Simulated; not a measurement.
# GeBr4: from a guess to a relaxed structure

The task: take a trial cell of GeBr4 to zero force and stress.

Computed with an electronic-structure code (DFT PBE, scalar-relativistic, plane waves, PAW, unless a step's input says otherwise).

## Step 1: The structure to begin with

The structure is orthorhombic, space group Cmmm (No. 65). Conventional cell: a = 8.439 Å, b = 8.862 Å, c = 3.789 Å, α = 90.00°, β = 90.00°, γ = 90.00°. Around Ge (site symmetry mmm) lie 6 Br at 2.41 to 2.53 Å. Around Br (site symmetry m2m) lie 2 Ge at 2.53 Å. Br (site symmetry 2mm) has 1 Ge at 2.41 Å as nearest neighbours.

Coordinates:

```
Ge Br
1.0
     4.21958   -4.43085    0.00000
     4.21958    4.43085    0.00000
     0.00000    0.00000    3.78905
Ge Br
1 4
Direct
  0.00000 0.00000 0.00000
  0.81060 0.18940 0.50000
  0.18940 0.81060 0.50000
  0.28520 0.28520 0.00000
  0.71480 0.71480 0.00000
```

A structure generator made this guess: species swapped into a database cell of OsCl4 (Cmmm, No. 65), with Ge on the Os sites and Br on the Cl sites. The dimensions are guesses.

## Step 2: The guess as it stands, on a coarse mesh

File input.yaml:

```yaml
crystal:
  lattice:
    - [4.21957929, -4.43085112, 0.0]
    - [4.21957929, 4.43085112, 0.0]
    - [0.0, 0.0, 3.7890534]
  atoms:
    - { symbol: Ge, position: [0.0, 0.0, 0.0] }
    - { symbol: Br, position: [0.81059999, 0.18940001, 0.5] }
    - { symbol: Br, position: [0.18940001, 0.81059999, 0.5] }
    - { symbol: Br, position: [0.2852, 0.2852, 0.0] }
    - { symbol: Br, position: [0.7148, 0.7148, 0.0] }
basis:
  ecutwfc: 420
kpoints:
  mp_grid: { grid: [4, 4, 4] }
hamiltonian:
  xc: pbe
scf:
  occupations: { method: gaussian, width: 0.1 }
  lower_state_search: "off"
output:
  forces: true
  stress: true
  eigenvalues: true
```

On the command line:

```
$ dft run input.yaml --threads 1 --pin off --max-ram 2048MiB --backend cpu --events-out ev --progress --plain --runs-dir out
```

Log, shortened:

```text
Warning: RAYON_NUM_THREADS=1 ignored (pool sized by the plan → 1); use --threads N
[...]
Pseudopotentials: kind: paw
Pseudopotential: Ge, paw, valence charge 14, recommended cutoff 420 eV (normal), Ge.paw
Pseudopotential: Br, paw, valence charge 7, recommended cutoff 420 eV (normal), Br.paw
Functional definition: PBE
[...]
Crystal: 5 atoms, lattice volume = 141.683 Å³
Basis set: ecut = 420 eV, 2773 PW (Γ), exchange–correlation on 90×90×54 points (8 copies of the dense FFT grid, shifted against one another)
Bands: 26, of which v1, the nominal top of the filled ones, is band 21 counted from 1 (20 counted from 0)
Symmetry: 8 space group operations
Space group: Cmmm (ITA 65), of the structure as read, at distance tolerance 5.2e-5 Å
[...]
SCF converged after 7 iterations
Free energy (F): -15429.277274 eV
[...]
E sigma→0 (E₀):  -15429.275899 eV
Entropy (-TS):   -0.002751 eV (-0.550 meV/atom)
Fermi energy:    3.522212 eV
[...]
--- Forces (eV/Å), atoms counted from 1 ---
  atom   1  Ge    -0.00000000     0.00000000     0.00000000
  atom   2  Br     0.00000000     1.06910411     0.00000000
  atom   3  Br     0.00000000    -1.06910411     0.00000000
  atom   4  Br     0.05788125     0.00000000     0.00000000
  atom   5  Br    -0.05788125     0.00000000     0.00000000
[...]
--- Stress (GPa, compression-positive) ---
        1.086940       0.000000       0.000000
        0.000000       5.609650       0.000000
        0.000000       0.000000       3.248684
  P = ⅓ Tr σ = 3.3151 GPa (33.151 kbar)
--- Band table (eV; the first three rows and the last of 21) ---
[... band rows left out ...]
[...]
```

It took 5.3 s on 1 thread of Arm Neoverse V2, shared host; peak memory 0.37 GiB.

Read-out: pressure 3.3 GPa, largest force 1.07 eV/Å, gap on this mesh 0.11 eV. A cheap, loose relaxation comes first.

(Part 1 of 4 ends here.)
